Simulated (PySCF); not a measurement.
# NaSb (triplet): basis, grid and Hamiltonian, part 2 of 3

PySCF 2.14.0; each run moves one setting of the base script, with the edits that it forces.

## 4. X2c-svpall (core potential off, X2C on)

Edit 2 changes basis set: crenbl → x2c-svpall; core potential: on → off; spin-free X2C: off → on. The core potential changes with it: totals don't compare.

Contents of input.py:

```python
from pyscf import gto, scf
from pyscf.geomopt.geometric_solver import optimize

mol = gto.M(
    atom='Na 0 0 0; Sb 0 0 3.087',
    basis='x2c-svpall',
    charge=0,
    spin=2,
    symmetry=True,
    verbose=4,
)
mf = scf.UHF(mol)
mf = mf.sfx2c1e()
mf.kernel()
mol_eq = optimize(mf, maxsteps=30)
print('optimised geometry (angstrom)')
print(mol_eq.tostring('raw'))
print('orbital energies (hartree):', [e[max(0, n-3):n+3].round(4) for e, n in zip(mf.mo_energy, mol.nelec)])
```

Command:

```
> python input.py
```

What it wrote:

```text
[lines on the frontier levels of each cycle are left out]
[... 4 set-up lines left out, the same as in an earlier log ...]
[INPUT] num. electrons = 62
[... 8 set-up lines left out, the same as in an earlier log ...]
nuclear repulsion = 96.1672871156851
point group symmetry = Coov
[... 4 set-up lines left out, the same as in an earlier log ...]
num. orbitals of irrep A1 = 21
num. orbitals of irrep E1x = 11
num. orbitals of irrep E1y = 11
num. orbitals of irrep E2x = 4
num. orbitals of irrep E2y = 4
number of shells = 6
number of NR pGTOs = 138
number of NR cGTOs = 51
basis = x2c-svpall
ecp = {}
[... 1 set-up line left out, the same as in an earlier log ...]
******** <class 'pyscf.x2c.sfx2c1e.sfX2C1eSymAdaptedUHF'> ********
method = sfX2C1eSymAdaptedUHF
[... 12 set-up lines left out, the same as in an earlier log ...]
number electrons alpha = 32  beta = 30
[... 1 set-up line left out, the same as in an earlier log ...]
******** <class 'pyscf.x2c.sfx2c1e.SpinFreeX2CHelper'> ********
approx = 1e
xuncontract = 1
[... 1 set-up line left out, the same as in an earlier log ...]
    62 free electrons in irreps A1 E1x E1y E2x E2y
[... 1 set-up line left out, the same as in an earlier log ...]
init E= -6639.02714958259

cycle= 1 E= -6639.39540150514  delta_E= -0.368  |g|= 0.0755  |ddm|=  1.1
cycle= 2 E= -6639.40235480526  delta_E= -0.00695  |g|= 0.0248  |ddm|= 0.253
cycle= 3 E= -6639.40330605169  delta_E= -0.000951  |g|= 0.00954  |ddm|= 0.0759
cycle= 4 E= -6639.40362592372  delta_E= -0.00032  |g|= 0.00561  |ddm|= 0.0402
cycle= 5 E= -6639.40385552223  delta_E= -0.00023  |g|= 0.00501  |ddm|= 0.031
cycle= 6 E= -6639.40426527036  delta_E= -0.00041  |g|= 0.00415  |ddm|= 0.0638
cycle= 7 E= -6639.40490332709  delta_E= -0.000638  |g|= 0.00234  |ddm|= 0.154
cycle= 8 E= -6639.40497898908  delta_E= -7.57e-05  |g|= 0.00112  |ddm|= 0.0377
cycle= 9 E= -6639.40502432205  delta_E= -4.53e-05  |g|= 0.00107  |ddm|= 0.0587
cycle= 10 E= -6639.40502508198  delta_E= -7.6e-07  |g|= 0.000342  |ddm|= 0.0156
cycle= 11 E= -6639.40502732242  delta_E= -2.24e-06  |g|= 0.00027  |ddm|= 0.0174
cycle= 12 E= -6639.40502774075  delta_E= -4.18e-07  |g|= 4.58e-05  |ddm|= 0.00534
cycle= 13 E= -6639.40502775592  delta_E= -1.52e-08  |g|= 1.04e-05  |ddm|= 0.00101
cycle= 14 E= -6639.4050277564  delta_E= -4.78e-10  |g|= 1.89e-06  |ddm|= 0.000132
Extra cycle  E= -6639.40502775641  delta_E= -1e-11  |g|= 8.71e-07  |ddm|= 1.07e-05
converged SCF energy = -6639.40502775641  <S^2> = 2.2168789  2S+1 = 3.1412602
Create scanner for <class 'pyscf.grad.uhf.Gradients'>
Create scanner for <class 'pyscf.x2c.sfx2c1e.sfX2C1eSymAdaptedUHF'>
input.py

Current date and time:

#|     Arguments passed to driver run_optimizer():      |#
logIni                    <dir>
maxiter                   30
----------------------------------------------------------
Custom engine selected.
Bonds will be generated from interatomic distances less than 1.20 times sum of covalent radii
Creating artificial bond to isolated atom: 1-2
Creating artificial bond to isolated atom: 2-1
6 internal coordinates being used (instead of 6 Cartesians)
Internal coordinate system (atoms numbered from 1):
Distance 1-2
Translation-X 1-2
Translation-Y 1-2
Translation-Z 1-2
Rotation-A 1-2
Rotation-B 1-2
Rotation-C 1-2
> ===== Optimization Info: ====
> Job type: Energy minimization
> Maximum number of optimization cycles: 30
> Initial / maximum trust radius (Angstrom): 0.100 / 0.300
> Convergence Criteria:
> Will converge when all 5 criteria are reached:
>  |Delta-E| < 1.00e-06
>  RMS-Grad  < 3.00e-04
>  Max-Grad  < 4.50e-04
>  RMS-Disp  < 1.20e-03
>  Max-Disp  < 1.80e-03
> === End Optimization Info ===

Geometry optimization cycle 1
Cartesian coordinates (Angstrom)
 Atom        New coordinates             dX        dY        dZ
  Na   0.000000   0.000000   0.000000    0.000000  0.000000  0.000000
  Sb   0.000000   0.000000   3.087000    0.000000  0.000000  0.000000

WARN: Mole.unit (angstrom) is changed to Bohr

New geometry
   1 Na     0.000000000000   0.000000000000   0.000000000000 AA    0.000000000000   0.000000000000   0.000000000000 Bohr
   2 Sb     0.000000000000   0.000000000000   3.087000000000 AA    0.000000000000   0.000000000000   5.833584546532 Bohr

******** <class 'pyscf.scf.hf.sfX2C1eSymAdaptedUHF_Scanner'> ********
method = sfX2C1eSymAdaptedUHF_Scanner
initial guess = minao
damping factor = 0
level_shift factor = 0
DIIS = <class 'pyscf.scf.diis.CDIIS'>
diis_start_cycle = 1
diis_space = 8
diis_damp = 0
SCF conv_tol = 1e-09
SCF conv_tol_grad = None
SCF max_cycles = 50
direct_scf = True
direct_scf_tol = 1e-13
number electrons alpha = 32  beta = 30

******** <class 'pyscf.x2c.sfx2c1e.SpinFreeX2CHelper'> ********
approx = 1e
xuncontract = 1
Freeze 0 electrons in irreps []
    62 free electrons in irreps A1 E1x E1y E2x E2y
Set gradient conv threshold to 3.16228e-05
init E= -6639.40502775641
cycle= 1 E= -6639.40502775641  delta_E= -9.09e-13  |g|= 4.66e-07  |ddm|= 5.18e-06
Extra cycle  E= -6639.40502775642  delta_E= -3.64e-12  |g|= 2.84e-07  |ddm|= 2.86e-06
converged SCF energy = -6639.40502775642  <S^2> = 2.2168776  2S+1 = 3.1412594

******** <class 'pyscf.grad.rhf.Gradients_Scanner'> for <class 'pyscf.scf.hf.sfX2C1eSymAdaptedUHF_Scanner'> ********
unit = Eh/Bohr
--------------- sfX2C1eSymAdaptedUHF_Scanner gradients ---------------
         x                y                z
0 Na     0.0000000000     0.0000000000    -0.0020485616
1 Sb     0.0000000000     0.0000000000     0.0020485616
----------------------------------------------
cycle 1: E = -6639.40502776  dE = -6639.41  norm(grad) = 0.0028971
Step    0 : Gradient = 2.049e-03/2.049e-03 (rms/max) Energy = -6639.4050277564
Hessian Eigenvalues: 5.00000e-02 5.00000e-02 5.00000e-02 ... 5.00000e-02 5.00000e-02 1.00000e-01

Geometry optimization cycle 2
Cartesian coordinates (Angstrom)
 Atom        New coordinates             dX        dY        dZ
  Na   0.000000   0.000000   0.005420    0.000000  0.000000  0.005420
  Sb   0.000000   0.000000   3.081580    0.000000  0.000000 -0.005420
New geometry
   1 Na     0.000000000000   0.000000000000   0.005420260479 AA    0.000000000000   0.000000000000   0.010242807828 Bohr
   2 Sb     0.000000000000   0.000000000000   3.081579739519 AA    0.000000000000   0.000000000000   5.823341738699 Bohr

******** <class 'pyscf.scf.hf.sfX2C1eSymAdaptedUHF_Scanner'> ********
method = sfX2C1eSymAdaptedUHF_Scanner
initial guess = minao
damping factor = 0
level_shift factor = 0
DIIS = <class 'pyscf.scf.diis.CDIIS'>
diis_start_cycle = 1
diis_space = 8
diis_damp = 0
SCF conv_tol = 1e-09
SCF conv_tol_grad = None
SCF max_cycles = 50
direct_scf = True
direct_scf_tol = 1e-13
number electrons alpha = 32  beta = 30

******** <class 'pyscf.x2c.sfx2c1e.SpinFreeX2CHelper'> ********
approx = 1e
xuncontract = 1
Freeze 0 electrons in irreps []
    62 free electrons in irreps A1 E1x E1y E2x E2y
Set gradient conv threshold to 3.16228e-05
init E= -6639.40600202396
cycle= 1 E= -6639.40506516539  delta_E= 0.000937  |g|= 0.000423  |ddm|= 0.00332
cycle= 2 E= -6639.4050656506  delta_E= -4.85e-07  |g|= 0.00023  |ddm|= 0.00173
cycle= 3 E= -6639.40506591149  delta_E= -2.61e-07  |g|= 0.000189  |ddm|= 0.00108
cycle= 4 E= -6639.40506632107  delta_E= -4.1e-07  |g|= 0.000148  |ddm|= 0.00192
cycle= 5 E= -6639.40506683071  delta_E= -5.1e-07  |g|= 8.66e-05  |ddm|= 0.00329
cycle= 6 E= -6639.40506705541  delta_E= -2.25e-07  |g|= 2.65e-05  |ddm|= 0.00308
cycle= 7 E= -6639.40506707038  delta_E= -1.5e-08  |g|= 5.23e-06  |ddm|= 0.00096
cycle= 8 E= -6639.40506707045  delta_E= -7.09e-11  |g|= 1.38e-06  |ddm|= 3.22e-05
Extra cycle  E= -6639.40506707045  delta_E= -3.64e-12  |g|= 7.07e-07  |ddm|= 6.3e-06
converged SCF energy = -6639.40506707045  <S^2> = 2.206988  2S+1 = 3.1349565

******** <class 'pyscf.grad.rhf.Gradients_Scanner'> for <class 'pyscf.scf.hf.sfX2C1eSymAdaptedUHF_Scanner'> ********
unit = Eh/Bohr
--------------- sfX2C1eSymAdaptedUHF_Scanner gradients ---------------
         x                y                z
0 Na     0.0000000000     0.0000000000    -0.0017861484
1 Sb     0.0000000000     0.0000000000     0.0017861484
----------------------------------------------
cycle 2: E = -6639.40506707  dE = -3.9314e-05  norm(grad) = 0.002526
Step    1 : Displace = 5.420e-03/5.420e-03 (rms/max) Trust = 1.000e-01 (=) Grad = 1.786e-03/1.786e-03 (rms/max) E (change) = -6639.4050670705 (-3.931e-05) Quality = 1.874
Hessian Eigenvalues: 1.28096e-02 5.00000e-02 5.00000e-02 ... 5.00000e-02 5.00000e-02 5.00000e-02

Geometry optimization cycle 3
Cartesian coordinates (Angstrom)
 Atom        New coordinates             dX        dY        dZ
  Na   0.000000   0.000000   0.042314    0.000000  0.000000  0.036894
  Sb   0.000000   0.000000   3.044686    0.000000  0.000000 -0.036894
New geometry
   1 Na     0.000000000000   0.000000000000   0.042313952934 AA    0.000000000000   0.000000000000   0.079961782293 Bohr
   2 Sb     0.000000000000   0.000000000000   3.044686047078 AA    0.000000000000   0.000000000000   5.753622764262 Bohr

******** <class 'pyscf.scf.hf.sfX2C1eSymAdaptedUHF_Scanner'> ********
method = sfX2C1eSymAdaptedUHF_Scanner
initial guess = minao
damping factor = 0
level_shift factor = 0
DIIS = <class 'pyscf.scf.diis.CDIIS'>
diis_start_cycle = 1
diis_space = 8
diis_damp = 0
SCF conv_tol = 1e-09
SCF conv_tol_grad = None
SCF max_cycles = 50
direct_scf = True
direct_scf_tol = 1e-13
number electrons alpha = 32  beta = 30

******** <class 'pyscf.x2c.sfx2c1e.SpinFreeX2CHelper'> ********
approx = 1e
xuncontract = 1
Freeze 0 electrons in irreps []
    62 free electrons in irreps A1 E1x E1y E2x E2y
Set gradient conv threshold to 3.16228e-05
init E= -6639.41184735338
cycle= 1 E= -6639.40508293674  delta_E= 0.00676  |g|= 0.00289  |ddm|= 0.0235
cycle= 2 E= -6639.4051046542  delta_E= -2.17e-05  |g|= 0.00152  |ddm|= 0.0118
cycle= 3 E= -6639.4051160014  delta_E= -1.13e-05  |g|= 0.00124  |ddm|= 0.00727
cycle= 4 E= -6639.40513291472  delta_E= -1.69e-05  |g|= 0.000964  |ddm|= 0.0124
cycle= 5 E= -6639.40515344217  delta_E= -2.05e-05  |g|= 0.000579  |ddm|= 0.0204
cycle= 6 E= -6639.40516325112  delta_E= -9.81e-06  |g|= 0.000197  |ddm|= 0.0198
cycle= 7 E= -6639.40516409468  delta_E= -8.44e-07  |g|= 4.88e-05  |ddm|= 0.00723
cycle= 8 E= -6639.40516410332  delta_E= -8.65e-09  |g|= 1.38e-05  |ddm|= 0.000474
cycle= 9 E= -6639.40516410399  delta_E= -6.72e-10  |g|= 4.07e-06  |ddm|= 0.000122
Extra cycle  E= -6639.40516410405  delta_E= -5.55e-11  |g|= 2.25e-06  |ddm|= 1.97e-05
converged SCF energy = -6639.40516410405  <S^2> = 2.1475558  2S+1 = 3.0968085

******** <class 'pyscf.grad.rhf.Gradients_Scanner'> for <class 'pyscf.scf.hf.sfX2C1eSymAdaptedUHF_Scanner'> ********
unit = Eh/Bohr
--------------- sfX2C1eSymAdaptedUHF_Scanner gradients ---------------
         x                y                z
0 Na     0.0000000000     0.0000000000     0.0005676921
1 Sb     0.0000000000     0.0000000000    -0.0005676921
----------------------------------------------
cycle 3: E = -6639.4051641  dE = -9.70336e-05  norm(grad) = 0.000802838
Step    2 : Displace = 3.689e-02/3.689e-02 (rms/max) Trust = 1.414e-01 (+) Grad = 5.677e-04/5.677e-04 (rms/max) E (change) = -6639.4051641040 (-9.703e-05) Quality = 0.779
Hessian Eigenvalues: 1.68809e-02 5.00000e-02 5.00000e-02 ... 5.00000e-02 5.00000e-02 5.00000e-02

Geometry optimization cycle 4
Cartesian coordinates (Angstrom)
 Atom        New coordinates             dX        dY        dZ
  Na   0.000000   0.000000   0.033416    0.000000  0.000000 -0.008898
  Sb   0.000000   0.000000   3.053584    0.000000  0.000000  0.008898
New geometry
   1 Na     0.000000000000   0.000000000000   0.033416044108 AA    0.000000000000   0.000000000000   0.063147171530 Bohr
   2 Sb     0.000000000000   0.000000000000   3.053583955908 AA    0.000000000000   0.000000000000   5.770437375032 Bohr

******** <class 'pyscf.scf.hf.sfX2C1eSymAdaptedUHF_Scanner'> ********
method = sfX2C1eSymAdaptedUHF_Scanner
initial guess = minao
damping factor = 0
level_shift factor = 0
DIIS = <class 'pyscf.scf.diis.CDIIS'>
diis_start_cycle = 1
diis_space = 8
diis_damp = 0
SCF conv_tol = 1e-09
SCF conv_tol_grad = None
SCF max_cycles = 50
direct_scf = True
direct_scf_tol = 1e-13
number electrons alpha = 32  beta = 30

******** <class 'pyscf.x2c.sfx2c1e.SpinFreeX2CHelper'> ********
approx = 1e
xuncontract = 1
Freeze 0 electrons in irreps []
    62 free electrons in irreps A1 E1x E1y E2x E2y
Set gradient conv threshold to 3.16228e-05
init E= -6639.40357978823
cycle= 1 E= -6639.40516750172  delta_E= -0.00159  |g|= 0.0007  |ddm|= 0.00581
cycle= 2 E= -6639.40516869568  delta_E= -1.19e-06  |g|= 0.000349  |ddm|= 0.0028
cycle= 3 E= -6639.40516927719  delta_E= -5.82e-07  |g|= 0.00028  |ddm|= 0.00165
cycle= 4 E= -6639.40517008391  delta_E= -8.07e-07  |g|= 0.000224  |ddm|= 0.00257
cycle= 5 E= -6639.40517111651  delta_E= -1.03e-06  |g|= 0.000148  |ddm|= 0.0042
cycle= 6 E= -6639.4051718084  delta_E= -6.92e-07  |g|= 4.66e-05  |ddm|= 0.00546
cycle= 7 E= -6639.40517185841  delta_E= -5e-08  |g|= 8.35e-06  |ddm|= 0.00181
cycle= 8 E= -6639.4051718586  delta_E= -1.91e-10  |g|= 2.11e-06  |ddm|= 4.65e-05
Extra cycle  E= -6639.40517185861  delta_E= -9.09e-12  |g|= 1.07e-06  |ddm|= 1.14e-05
converged SCF energy = -6639.40517185861  <S^2> = 2.1604996  2S+1 = 3.1051568

******** <class 'pyscf.grad.rhf.Gradients_Scanner'> for <class 'pyscf.scf.hf.sfX2C1eSymAdaptedUHF_Scanner'> ********
unit = Eh/Bohr
--------------- sfX2C1eSymAdaptedUHF_Scanner gradients ---------------
         x                y                z
0 Na     0.0000000000     0.0000000000    -0.0000970895
1 Sb     0.0000000000     0.0000000000     0.0000970895
----------------------------------------------
cycle 4: E = -6639.40517186  dE = -7.75456e-06  norm(grad) = 0.000137305
Step    3 : Displace = 8.898e-03/8.898e-03 (rms/max) Trust = 2.000e-01 (+) Grad = 9.709e-05/9.709e-05 (rms/max) E (change) = -6639.4051718586 (-7.755e-06) Quality = 0.812
Hessian Eigenvalues: 1.97680e-02 5.00000e-02 5.00000e-02 ... 5.00000e-02 5.00000e-02 5.00000e-02

Geometry optimization cycle 5
Cartesian coordinates (Angstrom)
 Atom        New coordinates             dX        dY        dZ
  Na   0.000000   0.000000   0.034716    0.000000  0.000000  0.001300
  Sb   0.000000   0.000000   3.052284    0.000000  0.000000 -0.001300
New geometry
   1 Na     0.000000000000   0.000000000000   0.034715558888 AA    0.000000000000   0.000000000000   0.065602898559 Bohr
   2 Sb     0.000000000000   0.000000000000   3.052284441127 AA    0.000000000000   0.000000000000   5.767981648001 Bohr

******** <class 'pyscf.scf.hf.sfX2C1eSymAdaptedUHF_Scanner'> ********
method = sfX2C1eSymAdaptedUHF_Scanner
initial guess = minao
damping factor = 0
level_shift factor = 0
DIIS = <class 'pyscf.scf.diis.CDIIS'>
diis_start_cycle = 1
diis_space = 8
diis_damp = 0
SCF conv_tol = 1e-09
SCF conv_tol_grad = None
SCF max_cycles = 50
direct_scf = True
direct_scf_tol = 1e-13
number electrons alpha = 32  beta = 30

******** <class 'pyscf.x2c.sfx2c1e.SpinFreeX2CHelper'> ********
approx = 1e
xuncontract = 1
Freeze 0 electrons in irreps []
    62 free electrons in irreps A1 E1x E1y E2x E2y
Set gradient conv threshold to 3.16228e-05
init E= -6639.40540564095
cycle= 1 E= -6639.40517201227  delta_E= 0.000234  |g|= 0.000102  |ddm|= 0.000842
cycle= 2 E= -6639.40517203781  delta_E= -2.55e-08  |g|= 5.12e-05  |ddm|= 0.000409
cycle= 3 E= -6639.40517205035  delta_E= -1.25e-08  |g|= 4.11e-05  |ddm|= 0.000242
cycle= 4 E= -6639.40517206798  delta_E= -1.76e-08  |g|= 3.28e-05  |ddm|= 0.000383
cycle= 5 E= -6639.40517209031  delta_E= -2.23e-08  |g|= 2.13e-05  |ddm|= 0.000627
cycle= 6 E= -6639.40517210443  delta_E= -1.41e-08  |g|= 6.78e-06  |ddm|= 0.000774
cycle= 7 E= -6639.40517210549  delta_E= -1.06e-09  |g|= 1.26e-06  |ddm|= 0.000263
cycle= 8 E= -6639.40517210549  delta_E=    0  |g|= 3.32e-07  |ddm|= 7.8e-06
Extra cycle  E= -6639.4051721055  delta_E= -9.09e-12  |g|= 1.67e-07  |ddm|= 1.66e-06
converged SCF energy = -6639.4051721055  <S^2> = 2.1585766  2S+1 = 3.1039179

******** <class 'pyscf.grad.rhf.Gradients_Scanner'> for <class 'pyscf.scf.hf.sfX2C1eSymAdaptedUHF_Scanner'> ********
unit = Eh/Bohr
--------------- sfX2C1eSymAdaptedUHF_Scanner gradients ---------------
         x                y                z
0 Na     0.0000000000     0.0000000000    -0.0000035273
1 Sb     0.0000000000     0.0000000000     0.0000035273
----------------------------------------------
cycle 5: E = -6639.40517211  dE = -2.46887e-07  norm(grad) = 4.98838e-06
Step    4 : Displace = 1.300e-03/1.300e-03 (rms/max) Trust = 2.828e-01 (+) Grad = 3.527e-06/3.527e-06 (rms/max) E (change) = -6639.4051721055 (-2.469e-07) Quality = 1.035
Hessian Eigenvalues: 1.90498e-02 5.00000e-02 5.00000e-02 ... 5.00000e-02 5.00000e-02 5.00000e-02

Geometry optimization cycle 6
Cartesian coordinates (Angstrom)
 Atom        New coordinates             dX        dY        dZ
  Na   0.000000   0.000000   0.034765    0.000000  0.000000  0.000049
  Sb   0.000000   0.000000   3.052235    0.000000  0.000000 -0.000049
New geometry
   1 Na     0.000000000000   0.000000000000   0.034764550913 AA    0.000000000000   0.000000000000   0.065695480069 Bohr
   2 Sb     0.000000000000   0.000000000000   3.052235449103 AA    0.000000000000   0.000000000000   5.767889066494 Bohr

******** <class 'pyscf.scf.hf.sfX2C1eSymAdaptedUHF_Scanner'> ********
method = sfX2C1eSymAdaptedUHF_Scanner
initial guess = minao
damping factor = 0
level_shift factor = 0
DIIS = <class 'pyscf.scf.diis.CDIIS'>
diis_start_cycle = 1
diis_space = 8
diis_damp = 0
SCF conv_tol = 1e-09
SCF conv_tol_grad = None
SCF max_cycles = 50
direct_scf = True
direct_scf_tol = 1e-13
number electrons alpha = 32  beta = 30

******** <class 'pyscf.x2c.sfx2c1e.SpinFreeX2CHelper'> ********
approx = 1e
xuncontract = 1
Freeze 0 electrons in irreps []
    62 free electrons in irreps A1 E1x E1y E2x E2y
Set gradient conv threshold to 3.16228e-05
init E= -6639.40518090777
cycle= 1 E= -6639.40517210543  delta_E= 8.8e-06  |g|= 3.87e-06  |ddm|= 3.21e-05
cycle= 2 E= -6639.40517210546  delta_E= -3.27e-11  |g|= 1.97e-06  |ddm|= 1.57e-05
Extra cycle  E= -6639.40517210548  delta_E= -1.64e-11  |g|= 1.59e-06  |ddm|= 9.5e-06
converged SCF energy = -6639.40517210548  <S^2> = 2.1585572  2S+1 = 3.1039054

******** <class 'pyscf.grad.rhf.Gradients_Scanner'> for <class 'pyscf.scf.hf.sfX2C1eSymAdaptedUHF_Scanner'> ********
unit = Eh/Bohr
--------------- sfX2C1eSymAdaptedUHF_Scanner gradients ---------------
         x                y                z
0 Na     0.0000000000     0.0000000000     0.0000011766
1 Sb     0.0000000000     0.0000000000    -0.0000011766
----------------------------------------------
cycle 6: E = -6639.40517211  dE = 2.09184e-11  norm(grad) = 1.66396e-06
Step    5 : Displace = 4.899e-05/4.899e-05 (rms/max) Trust = 3.000e-01 (+) Grad = 1.177e-06/1.177e-06 (rms/max) E (change) = -6639.4051721055 (+2.092e-11) Quality = -0.064
Hessian Eigenvalues: 1.90498e-02 5.00000e-02 5.00000e-02 ... 5.00000e-02 5.00000e-02 5.00000e-02
Converged! =D

    #| If this code has benefited your research, please support us by citing: |#
    #| Wang, L.-P.; Song, C.C. (2016) "Geometry optimization made simple with |#
    #| translation and rotation coordinates", J. Chem, Phys. 144, 214108.     |#
    #|                                     |#
optimised geometry (angstrom)
Na          0.00000000        0.00000000        0.03476455
Sb          0.00000000        0.00000000        3.05223545
orbital energies (hartree): [array([-0.282 , -0.282 , -0.2679,  0.0078,  0.0875,  0.0875]), array([-1.5288, -0.49  , -0.1902,  0.0026,  0.0485,  0.0485])]
```

Run time: 29 s. Hardware: 1 thread, shared host.

Result: at the starting geometry E(SCF) = -6639.405028 Eh, 14 cycles, ⟨S²⟩ = 2.217, optimised bond 3.017 Å in 6 steps; the optimisation lowers the energy by 0.004 eV.

Along the way:

```
step  energy from step 1 (hartree)
   1                      0.000000
   2                     -0.000039
   3                     -0.000136
   4                     -0.000144
   5                     -0.000144
   6                     -0.000144
```

The bond:

```
   bond  before (Å)  after (Å)  change (Å)
Na1–Sb2       3.087      3.017      -0.070
```

[end of part 2 of 3]
